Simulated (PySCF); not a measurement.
# Si4H10: NMR shifts at several levels of theory, part 2 of 2

PySCF 2.14.0. Atoms count from 0.

### 9 NMR shieldings: wB97X-D/pcSseg-1

The job: settings as JSON, then the geometry in Å.

```
{"job": {"kind": "nmr", "xc": "wB97X-D", "basis": "pcSseg-1", "pop": false}, "charge": 0, "multiplicity": 1}
Si     0.011643     2.000213    -0.817014
Si     0.075949     0.154813     0.628015
Si     1.881405    -1.215787     0.029479
Si    -1.915547    -1.055934     0.388046
H      1.269777     2.802247    -0.715784
H     -0.130612     1.503687    -2.221038
H     -1.153035     2.882981    -0.499586
H      0.228534     0.620982     2.044643
H      3.173027    -0.471861     0.149802
H      1.702988    -1.644881    -1.392510
H      1.940194    -2.432868     0.896221
H     -1.910556    -2.270258     1.261126
H     -3.101234    -0.214017     0.737329
H     -2.040667    -1.490110    -1.038213
```

Level: GIAO wB97X-D/pcSseg-1 NMR shielding, non-relativistic, gas phase.

The log of the run:

```text
coarse grid: 12696 points
cycle   1  E = -1163.8699687701  dE = -4.665e-01  |g| = 1.868e-01  |ddm| = 3.156e+00
cycle   2  E = -1163.8826853347  dE = -1.272e-02  |g| = 7.679e-02  |ddm| = 3.271e-01
cycle   3  E = -1163.8843341725  dE = -1.649e-03  |g| = 2.121e-02  |ddm| = 1.373e-01
cycle   4  E = -1163.8845032969  dE = -1.691e-04  |g| = 3.912e-03  |ddm| = 4.756e-02
cycle   5  E = -1163.8845083646  dE = -5.068e-06  |g| = 1.023e-03  |ddm| = 9.515e-03
final grid: 101424 points
cycle   6  E = -1163.9167437393  dE = -3.115e-05  |g| = 3.264e-03  |ddm| = 1.950e-02
cycle   7  E = -1163.9167450938  dE = -1.354e-06  |g| = 1.352e-03  |ddm| = 5.025e-03
cycle   8  E = -1163.9167452947  dE = -2.009e-07  |g| = 1.654e-04  |ddm| = 1.140e-03
cycle   9  E = -1163.9167453120  dE = -1.735e-08  |g| = 4.434e-05  |ddm| = 6.583e-04
cycle  10  E = -1163.9167453132  dE = -1.133e-09  |g| = 1.284e-05  |ddm| = 1.306e-04
cycle  11  E = -1163.9167453133  dE = -1.246e-10  |g| = 4.207e-06  |ddm| = 4.973e-05
converged SCF energy = -1163.9167453133

GIAO shielding tensors (ppm)
atom      isotropic    diamagn.    paramagn.     s11        s22        s33       span
  0 Si     454.292     880.106    -425.814    446.183    450.205    466.488     20.305
  1 Si     488.787     882.856    -394.069    481.068    481.739    503.552     22.484
  2 Si     454.376     880.054    -425.678    446.132    450.694    466.302     20.170
  3 Si     454.419     880.073    -425.654    445.713    450.872    466.673     20.960
  4 H       27.670      29.074      -1.403     24.039     25.617     33.355      9.316
  5 H       27.871      29.581      -1.710     24.709     26.112     32.793      8.084
  6 H       27.676      29.090      -1.414     24.035     25.648     33.345      9.310
  7 H       28.264      30.356      -2.092     25.079     25.089     34.624      9.545
  8 H       27.670      29.030      -1.360     24.035     25.630     33.346      9.311
  9 H       27.870      29.527      -1.657     24.701     26.117     32.792      8.091
 10 H       27.675      29.018      -1.343     24.036     25.637     33.354      9.318
 11 H       27.672      29.029      -1.357     24.026     25.636     33.354      9.328
 12 H       27.674      29.046      -1.372     24.043     25.624     33.355      9.313
 13 H       27.872      29.544      -1.672     24.706     26.117     32.793      8.087
```

Wall time 14 s (1 thread of Arm Neoverse V2, shared host); peak memory 0.86 GiB.

Key values: δ Si0 -101.4, Si1 -135.9, H4 3.64, H7 3.12 ppm (means over like atoms).

### 10 NMR shieldings: LC-wPBE/pcSseg-1

Same as in step 9 but for these lines:

```diff
@@ -1,2 +1,2 @@
-{"job": {"kind": "nmr", "xc": "wB97X-D", "basis": "pcSseg-1", "pop": false}, "charge": 0, "multiplicity": 1}
+{"job": {"kind": "nmr", "xc": "LC-wPBE", "basis": "pcSseg-1", "pop": false}, "charge": 0, "multiplicity": 1}
 Si     0.011643     2.000213    -0.817014
```

Level: GIAO LC-wPBE/pcSseg-1 NMR shielding, non-relativistic, gas phase.

The log of the run:

```text
coarse grid: 12696 points
cycle   1  E = -1163.5019924572  dE = -4.925e-01  |g| = 2.450e-01  |ddm| = 3.167e+00
cycle   2  E = -1163.5266558393  dE = -2.466e-02  |g| = 9.615e-02  |ddm| = 4.011e-01
cycle   3  E = -1163.5290778125  dE = -2.422e-03  |g| = 2.782e-02  |ddm| = 1.618e-01
cycle   4  E = -1163.5294044278  dE = -3.266e-04  |g| = 4.463e-03  |ddm| = 6.714e-02
cycle   5  E = -1163.5294145249  dE = -1.010e-05  |g| = 1.339e-03  |ddm| = 1.387e-02
cycle   6  E = -1163.5294153984  dE = -8.735e-07  |g| = 3.924e-04  |ddm| = 3.879e-03
final grid: 101424 points
cycle   7  E = -1163.5683902676  dE = -2.827e-05  |g| = 5.606e-03  |ddm| = 2.616e-02
cycle   8  E = -1163.5683919797  dE = -1.712e-06  |g| = 2.400e-03  |ddm| = 3.426e-03
cycle   9  E = -1163.5683923585  dE = -3.788e-07  |g| = 1.232e-04  |ddm| = 1.512e-03
cycle  10  E = -1163.5683923728  dE = -1.431e-08  |g| = 3.629e-05  |ddm| = 6.302e-04
cycle  11  E = -1163.5683923737  dE = -9.522e-10  |g| = 1.071e-05  |ddm| = 1.568e-04
converged SCF energy = -1163.5683923737

GIAO shielding tensors (ppm)
atom      isotropic    diamagn.    paramagn.     s11        s22        s33       span
  0 Si     460.598     879.897    -419.300    453.503    457.619    470.671     17.168
  1 Si     498.449     882.464    -384.015    490.012    490.658    514.677     24.665
  2 Si     460.665     879.848    -419.183    453.449    458.068    470.478     17.029
  3 Si     460.695     879.863    -419.168    453.006    458.222    470.856     17.850
  4 H       27.694      28.996      -1.302     23.979     25.602     33.501      9.522
  5 H       27.886      29.436      -1.550     24.621     26.105     32.932      8.311
  6 H       27.698      29.010      -1.313     23.973     25.634     33.487      9.514
  7 H       28.303      30.331      -2.028     25.017     25.028     34.864      9.847
  8 H       27.693      28.953      -1.260     23.974     25.615     33.490      9.516
  9 H       27.884      29.382      -1.498     24.614     26.109     32.930      8.316
 10 H       27.697      28.942      -1.245     23.974     25.621     33.496      9.523
 11 H       27.695      28.953      -1.257     23.966     25.622     33.498      9.532
 12 H       27.696      28.966      -1.270     23.981     25.610     33.496      9.515
 13 H       27.887      29.399      -1.512     24.620     26.110     32.931      8.311
```

It took 18 s on 1 thread of Arm Neoverse V2, shared host; peak memory 0.84 GiB.

This run: δ Si0 -102.2, Si1 -140.0, H4 3.57, H7 3.02 ppm (means over like atoms).

### 11 Nuclear shieldings: PBE0/STO-3G

Same as in step 10 but for these lines:

```diff
@@ -1,2 +1,2 @@
-{"job": {"kind": "nmr", "xc": "LC-wPBE", "basis": "pcSseg-1", "pop": false}, "charge": 0, "multiplicity": 1}
+{"job": {"kind": "nmr", "xc": "PBE0", "basis": "STO-3G", "pop": true}, "charge": 0, "multiplicity": 1}
 Si     0.011643     2.000213    -0.817014
```

Method: GIAO PBE0/STO-3G NMR shielding, non-relativistic, gas phase.

The log of the run:

```text
coarse grid: 12696 points
cycle   1  E = -1150.1423779522  dE = -1.089e+00  |g| = 1.098e-01  |ddm| = 3.791e+00
cycle   2  E = -1150.1458334239  dE = -3.455e-03  |g| = 7.143e-02  |ddm| = 3.331e-01
cycle   3  E = -1150.1478423938  dE = -2.009e-03  |g| = 6.987e-03  |ddm| = 1.349e-01
cycle   4  E = -1150.1478593627  dE = -1.697e-05  |g| = 3.104e-03  |ddm| = 1.861e-02
cycle   5  E = -1150.1478635486  dE = -4.186e-06  |g| = 2.428e-04  |ddm| = 6.382e-03
final grid: 101424 points
cycle   6  E = -1150.0965891623  dE = -2.413e-06  |g| = 1.174e-03  |ddm| = 6.342e-03
cycle   7  E = -1150.0965895234  dE = -3.611e-07  |g| = 7.926e-04  |ddm| = 3.580e-03
cycle   8  E = -1150.0965897898  dE = -2.664e-07  |g| = 2.476e-05  |ddm| = 1.406e-03
cycle   9  E = -1150.0965897900  dE = -1.971e-10  |g| = 1.277e-05  |ddm| = 6.916e-05
converged SCF energy = -1150.0965897900

GIAO shielding tensors (ppm)
atom      isotropic    diamagn.    paramagn.     s11        s22        s33       span
  0 Si     596.207     871.496    -275.290    581.821    590.754    616.045     34.224
  1 Si     603.611     874.625    -271.015    601.589    604.500    604.742      3.153
  2 Si     596.304     871.368    -275.064    581.813    591.024    616.073     34.260
  3 Si     596.404     871.404    -275.000    581.843    591.304    616.064     34.221
  4 H       31.133      31.569      -0.436     27.073     28.691     37.634     10.560
  5 H       31.144      33.146      -2.002     27.290     29.052     37.091      9.801
  6 H       31.134      31.611      -0.477     27.057     28.722     37.622     10.565
  7 H       31.468      32.681      -1.213     27.949     27.956     38.498     10.549
  8 H       31.131      31.489      -0.358     27.062     28.702     37.628     10.566
  9 H       31.141      33.047      -1.906     27.278     29.058     37.087      9.809
 10 H       31.133      31.423      -0.290     27.070     28.706     37.623     10.553
 11 H       31.135      31.445      -0.310     27.059     28.712     37.634     10.575
 12 H       31.131      31.526      -0.395     27.068     28.695     37.631     10.563
 13 H       31.146      33.077      -1.931     27.283     29.058     37.096      9.813
```

Wall time 2.8 s (1 thread of Arm Neoverse V2, shared host); peak memory 0.45 GiB.

In short: δ Si0 -78.7, Si1 -86.0, H4 1.47, H7 1.14 ppm (means over like atoms).

### 12 Nuclear shieldings: PBE0/6-31G

Same as in step 11 but for these lines:

```diff
@@ -1,2 +1,2 @@
-{"job": {"kind": "nmr", "xc": "PBE0", "basis": "STO-3G", "pop": true}, "charge": 0, "multiplicity": 1}
+{"job": {"kind": "nmr", "xc": "PBE0", "basis": "6-31G", "pop": true}, "charge": 0, "multiplicity": 1}
 Si     0.011643     2.000213    -0.817014
```

With the program's defaults for keys left out, this is: GIAO PBE0/6-31G NMR shielding, non-relativistic, gas phase.

The log of the run:

```text
coarse grid: 12696 points
cycle   1  E = -1163.3553860891  dE = -3.027e-01  |g| = 9.114e-02  |ddm| = 3.042e+00
cycle   2  E = -1163.3579385095  dE = -2.552e-03  |g| = 4.076e-02  |ddm| = 2.333e-01
cycle   3  E = -1163.3585940104  dE = -6.555e-04  |g| = 1.407e-02  |ddm| = 9.743e-02
cycle   4  E = -1163.3586805138  dE = -8.650e-05  |g| = 2.765e-03  |ddm| = 2.927e-02
cycle   5  E = -1163.3586837723  dE = -3.258e-06  |g| = 3.056e-04  |ddm| = 5.258e-03
final grid: 101424 points
cycle   6  E = -1163.2948239839  dE = -1.770e-06  |g| = 5.484e-04  |ddm| = 9.157e-03
cycle   7  E = -1163.2948240439  dE = -5.993e-08  |g| = 3.628e-04  |ddm| = 1.777e-03
cycle   8  E = -1163.2948241016  dE = -5.771e-08  |g| = 3.354e-05  |ddm| = 7.270e-04
cycle   9  E = -1163.2948241021  dE = -5.034e-10  |g| = 1.242e-05  |ddm| = 9.818e-05
converged SCF energy = -1163.2948241021

GIAO shielding tensors (ppm)
atom      isotropic    diamagn.    paramagn.     s11        s22        s33       span
  0 Si     521.630     881.689    -360.060    513.736    518.306    532.846     19.110
  1 Si     546.170     881.989    -335.819    544.015    544.577    549.919      5.904
  2 Si     521.762     881.638    -359.876    513.738    518.792    532.758     19.020
  3 Si     521.818     881.654    -359.836    513.382    519.060    533.013     19.631
  4 H       29.268      29.622      -0.354     25.338     26.976     35.490     10.152
  5 H       29.288      29.934      -0.645     25.761     27.391     34.713      8.952
  6 H       29.272      29.631      -0.359     25.329     27.007     35.479     10.150
  7 H       29.729      30.400      -0.671     26.342     26.348     36.497     10.156
  8 H       29.267      29.583      -0.316     25.330     26.988     35.481     10.151
  9 H       29.287      29.888      -0.602     25.749     27.400     34.712      8.964
 10 H       29.272      29.577      -0.305     25.338     26.993     35.486     10.147
 11 H       29.268      29.585      -0.317     25.321     26.993     35.490     10.169
 12 H       29.270      29.596      -0.326     25.343     26.982     35.484     10.141
 13 H       29.288      29.902      -0.614     25.751     27.397     34.717      8.966
```

It took 5 s on 1 thread of Arm Neoverse V2, shared host; peak memory 0.46 GiB.

Key values: δ Si0 -77.0, Si1 -101.4, H4 3.34, H7 2.88 ppm (means over like atoms).

### 13 Run by run: NMR shifts

Shifts (ppm), means over like atoms, with basis size and wall time:

| run | H4 | H7 | Si0 | Si1 | functions | time |
| --- | --- | --- | --- | --- | --- | --- |
| PBE0/pcSseg-1 | 3.69 | 3.19 | -101.7 | -134.7 | 146 | 9.6 s |
| mPW1PW91/pcSseg-1 | 3.66 | 3.15 | -99.7 | -133.0 | 146 | 9.6 s |
| WP04/pcSseg-1 | 3.15 | 2.64 | -84.1 | -103.8 | 146 | 9.5 s |
| B97-2/pcSseg-1 | 3.62 | 3.10 | -97.6 | -129.3 | 146 | 9.4 s |
| BHandHLYP/pcSseg-1 | 3.53 | 2.96 | -96.8 | -124.1 | 146 | 9.1 s |
| CAM-B3LYP/pcSseg-1 | 3.57 | 3.06 | -103.0 | -129.6 | 146 | 13 s |
| wB97X-D/pcSseg-1 | 3.64 | 3.12 | -101.4 | -135.9 | 146 | 14 s |
| LC-wPBE/pcSseg-1 | 3.57 | 3.02 | -102.2 | -140.0 | 146 | 18 s |
| PBE0/STO-3G | 1.47 | 1.14 | -78.7 | -86.0 | 46 | 2.8 s |
| PBE0/6-31G | 3.34 | 2.88 | -77.0 | -101.4 | 72 | 5 s |

### 14 Results

This closing draws on all 2 parts.

| quantity | value |
| --- | --- |
| point group | C3v |
| rotational constants (main isotopes) | 1.89, 1.88, 1.05 GHz |
| 1H shifts against TMS (PBE0/pcSseg-1, means over atoms taken as alike) | 3.69, 3.19 ppm |
| 29Si shifts against TMS (PBE0/pcSseg-1, means over atoms taken as alike) | -101.7, -134.7 ppm |
| range of the shift of Si1 | -140.0 to -86.0 ppm |
| property runs in this session | 10, of which 0 failed and 1 gave unsound results |

**Reading.** Single values in the summary come from the first run of each kind that ended normally (PBE0/pcSseg-1), which need not be the best level. The optimisation took 6 steps and gained 0.213 eV; among the close pairs (by a distance rule), Si1–Si3 changed most, from 2.291 to 2.343 Å. No frequency check was run at this level, so the end point may be a saddle. In ppm, Si1 moves most: its shift spreads over 53.9 ppm, from -140.0 (LC-wPBE/pcSseg-1) to -86.0 (PBE0/STO-3G). A minimal basis is unusable for shieldings, so that end is no result.
